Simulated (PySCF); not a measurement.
# triplet CH6F2Si2 at 5 levels

We compute a comparison of 5 runs (U-revPBE/def2-SVP, UBLYP/def2-SVP, UPBE/def2-SVP, USVWN5/def2-SVP, UTPSS/def2-SVP) of triplet CH6F2Si2. The job is set up through a Python script.

The results are computed with PySCF 2.14.0.

2 further runs of the same task are left out: 2 set aside as unsound or not needed.

### 1 Starting point

CH6F2Si2 has 11 atoms, charge 0, and is taken as a triplet. As SMILES of the parent species, `C[SiH](F)[SiH2]F`. The shape is that of a PBE0-D4/def2-TZVP optimisation. This is one conformer, not always the lowest. That shape belongs to the parent species and isn't relaxed for this state.

Bond lengths: C1–Si2 1.858 Å, Si2–F3 1.611 Å, Si2–Si4 2.356 Å, Si4–F5 1.611 Å, C1–H6 1.092 Å, C1–H7 1.093 Å, C1–H8 1.094 Å, Si2–H9 1.488 Å, Si4–H10 1.486 Å, Si4–H11 1.488 Å. Some angles: C1–Si2–F3 109.4°, C1–Si2–Si4 112.1°, F3–Si2–Si4 106.9°, Si2–Si4–F5 107.7°, C1–Si2–H9 110.5°, F3–Si2–H9 107.1°, Si4–Si2–H9 110.7°, Si2–C1–H6 111.3°, Si2–C1–H7 110.9°, Si2–C1–H8 109.7°.

### 2 A single-point energy at U-revPBE/def2-SVP (run 1)

Input file input.xyz:

```xyz
11

C     -1.172300    -0.839300     0.962300
Si     0.466800     0.003600     0.729000
F      1.654500    -1.044300     1.022200
Si     0.760000     0.771600    -1.478500
F     -0.457100     1.771400    -1.814600
H     -1.281100    -1.689700     0.285600
H     -1.285000    -1.195600     1.988900
H     -1.982400    -0.134000     0.754700
H      0.620900     1.121300     1.699400
H      2.029400     1.521500    -1.666500
H      0.711500    -0.343500    -2.462100
```

Input file calc.py:

```python
from pyscf import gto, dft

system = gto.M(
    atom='input.xyz',
    basis='def2-svp',
    max_memory=1860,
    spin=2,
    verbose=3,
)

mf = dft.UKS(system, xc='revpbe')
mf.grids.level = 5
mf.conv_tol = 1e-10
mf.kernel()
if not mf.converged:
    mf = mf.newton().run(mf.mo_coeff, mf.mo_occ)

energy = mf.e_tot
print(f'total energy: {energy:.8f} hartree')
```

On the command line:

```
$ OMP_NUM_THREADS=1 python calc.py
```

What it wrote:

```text
WARN: HOMO -0.0870501013379217 >= LUMO -0.291638581358131

WARN: HOMO -0.0883451184999458 >= LUMO -0.176577884837934

WARN: HOMO -0.0744810984209061 >= LUMO -0.232217974210712

WARN: HOMO -0.0771928868046681 >= LUMO -0.238017679240414

WARN: HOMO -0.0828017581330682 >= LUMO -0.24304266232696

WARN: HOMO -0.0814851191353814 >= LUMO -0.241722957146792

WARN: HOMO -0.0806838309600035 >= LUMO -0.240677889616299

WARN: HOMO -0.0806954628293628 >= LUMO -0.240374382224744

WARN: HOMO -0.0808747372987115 >= LUMO -0.240467021994918

WARN: HOMO -0.0808719524973007 >= LUMO -0.240436583824595

WARN: HOMO -0.0808638747396073 >= LUMO -0.240421771926078

WARN: HOMO -0.0808740754779858 >= LUMO -0.240428588230253

WARN: HOMO -0.0808721742249126 >= LUMO -0.240426334315844

WARN: HOMO -0.0808725112076423 >= LUMO -0.240426711917391

WARN: HOMO -0.0808726868472176 >= LUMO -0.240426735033783

converged SCF energy = -819.740122840757  <S^2> = 2.0020808  2S+1 = 3.0013869
total energy: -819.74012284 hartree
```

Run time: 58 s. Hardware: 1 thread of Intel Xeon Platinum 8259CL at 2.50GHz (Skylake/Cascade Lake), shared host; peak memory 0.61 GiB.

### 3 A single-point energy at UBLYP/def2-SVP (run 2)

Input file input.py:

```python
from pyscf import gto, dft

mol = gto.M(
    atom=[
    ('C', (-1.172300, -0.839300, 0.962300)),
    ('Si', (0.466800, 0.003600, 0.729000)),
    ('F', (1.654500, -1.044300, 1.022200)),
    ('Si', (0.760000, 0.771600, -1.478500)),
    ('F', (-0.457100, 1.771400, -1.814600)),
    ('H', (-1.281100, -1.689700, 0.285600)),
    ('H', (-1.285000, -1.195600, 1.988900)),
    ('H', (-1.982400, -0.134000, 0.754700)),
    ('H', (0.620900, 1.121300, 1.699400)),
    ('H', (2.029400, 1.521500, -1.666500)),
    ('H', (0.711500, -0.343500, -2.462100)),
],
    max_memory=1860,
    spin=2,
    verbose=3,
    charge=0,
    basis='def2-svp',
)

ks = dft.UKS(mol, xc='blyp')
ks.conv_tol = 1e-10
ks.grids.level = 5
ks.kernel()
if not ks.converged:
    ks = ks.newton().run(ks.mo_coeff, ks.mo_occ)

e_final = ks.e_tot
print(f'total energy: {e_final:.8f} hartree')
```

On the command line:

```
$ OMP_NUM_THREADS=1 python input.py
```

What it wrote:

```text
WARN: HOMO -0.0779486452404337 >= LUMO -0.28426183944148

WARN: HOMO -0.0800635831257459 >= LUMO -0.166690802398917

WARN: HOMO -0.064608308770516 >= LUMO -0.230649480613457

WARN: HOMO -0.0664612542415055 >= LUMO -0.236876597839967

WARN: HOMO -0.0721557302979723 >= LUMO -0.242597675114014

WARN: HOMO -0.0708636860469549 >= LUMO -0.241367263956295

WARN: HOMO -0.0700512020592039 >= LUMO -0.240326178997313

WARN: HOMO -0.0700362059587007 >= LUMO -0.240032914399092

WARN: HOMO -0.0702406008685181 >= LUMO -0.240193689161199

WARN: HOMO -0.0702357297765657 >= LUMO -0.240171047979079

WARN: HOMO -0.0702240525037419 >= LUMO -0.240153785776059

WARN: HOMO -0.0702350093782842 >= LUMO -0.240161494028362

WARN: HOMO -0.0702335314995031 >= LUMO -0.240159673754295

WARN: HOMO -0.0702336638783687 >= LUMO -0.240159761160903

WARN: HOMO -0.0702339565449099 >= LUMO -0.240159926572892

converged SCF energy = -819.880022200745  <S^2> = 2.0013644  2S+1 = 3.0009094
total energy: -819.88002220 hartree
```

Run time: 60 s. Hardware: 1 thread of Intel Xeon Platinum 8259CL at 2.50GHz (Skylake/Cascade Lake), shared host; peak memory 0.61 GiB.

Runs 3 to 4 aren't shown in full; the table further down has their settings and results.

### 4 A single-point energy at UTPSS/def2-SVP (run 5)

Input file input.py:

```python
from pyscf import gto, dft

mol = gto.Mole()
mol.atom = '''
C       -1.172300      -0.839300       0.962300
Si       0.466800       0.003600       0.729000
F        1.654500      -1.044300       1.022200
Si       0.760000       0.771600      -1.478500
F       -0.457100       1.771400      -1.814600
H       -1.281100      -1.689700       0.285600
H       -1.285000      -1.195600       1.988900
H       -1.982400      -0.134000       0.754700
H        0.620900       1.121300       1.699400
H        2.029400       1.521500      -1.666500
H        0.711500      -0.343500      -2.462100
'''
mol.basis = 'def2-svp'
mol.verbose = 3
mol.spin = 2
mol.max_memory = 1860
mol.build()

calc0 = dft.UKS(mol)
calc0.xc = 'tpss'
calc0.grids.level = 5
calc0.conv_tol = 1e-10
calc0.kernel()
if not calc0.converged:
    calc0 = calc0.newton().run(calc0.mo_coeff, calc0.mo_occ)

e_tot = calc0.e_tot
print('E(%s) = %.9f' % ('TPSS', e_tot))
```

On the command line:

```
$ OMP_NUM_THREADS=1 python input.py
```

What it wrote:

```text
WARN: HOMO -0.0879909139199246 >= LUMO -0.295792934285775

WARN: HOMO -0.0929870808258646 >= LUMO -0.184652173921867

WARN: HOMO -0.0777844105251422 >= LUMO -0.237318881988692

WARN: HOMO -0.0797243166203985 >= LUMO -0.241758316885327

WARN: HOMO -0.085099298951655 >= LUMO -0.245631016642279

WARN: HOMO -0.0839350137567392 >= LUMO -0.244342017053397

WARN: HOMO -0.0831297532302577 >= LUMO -0.243252097044719

WARN: HOMO -0.0832282712559897 >= LUMO -0.242979121930472

WARN: HOMO -0.0833859457230792 >= LUMO -0.243023066505089

WARN: HOMO -0.0833725411682251 >= LUMO -0.242980889694494

WARN: HOMO -0.0833804436513277 >= LUMO -0.24298237900896

WARN: HOMO -0.0833786950730118 >= LUMO -0.242980260831363

WARN: HOMO -0.0833793904024693 >= LUMO -0.24298075202747

WARN: HOMO -0.0833784520910226 >= LUMO -0.242979994060152

converged SCF energy = -820.014033092223  <S^2> = 2.0021789  2S+1 = 3.0014523
E(TPSS) = -820.014033092
```

It took 1.8 min on 1 thread of Intel Xeon Platinum 8259CL at 2.50GHz (Skylake/Cascade Lake), shared host; peak memory 0.66 GiB.

### 5 All runs side by side

| run | level | energy (Eh) | dipole moment (D) | HOMO energy (eV) | ⟨S²⟩ | wall time |
| --- | --- | --- | --- | --- | --- | --- |
| 1 | U-revPBE/def2-SVP | -819.740123 | 1.61 | -2.20 | 2.002 | 58 s |
| 2 | UBLYP/def2-SVP | -819.880022 | 1.60 | -1.91 | 2.001 | 60 s |
| 3 | UPBE/def2-SVP | -819.392848 | 1.61 | -2.24 | 2.002 | 59 s |
| 4 | USVWN5/def2-SVP | -815.962961 | 1.63 | -2.27 | 2.001 | 30 s |
| 5 | UTPSS/def2-SVP | -820.014033 | 1.61 | -2.27 | 2.002 | 1.8 min |

### 6 What came out

| quantity | value |
| --- | --- |
| run 5: total energy | -820.01403 Eh |
| run 5: dipole moment | 1.61 D |
| run 5: HOMO energy (highest over α and β) | -2.27 eV |
| run 5: ⟨S²⟩ | 2.002 |

What this shows: The dipole moment (its size) runs from 1.60 D (UBLYP/def2-SVP) to 1.63 D (USVWN5/def2-SVP). Totals of different functionals can't be ranked against each other. All runs together took 5.2 min, the longest 1.8 min.
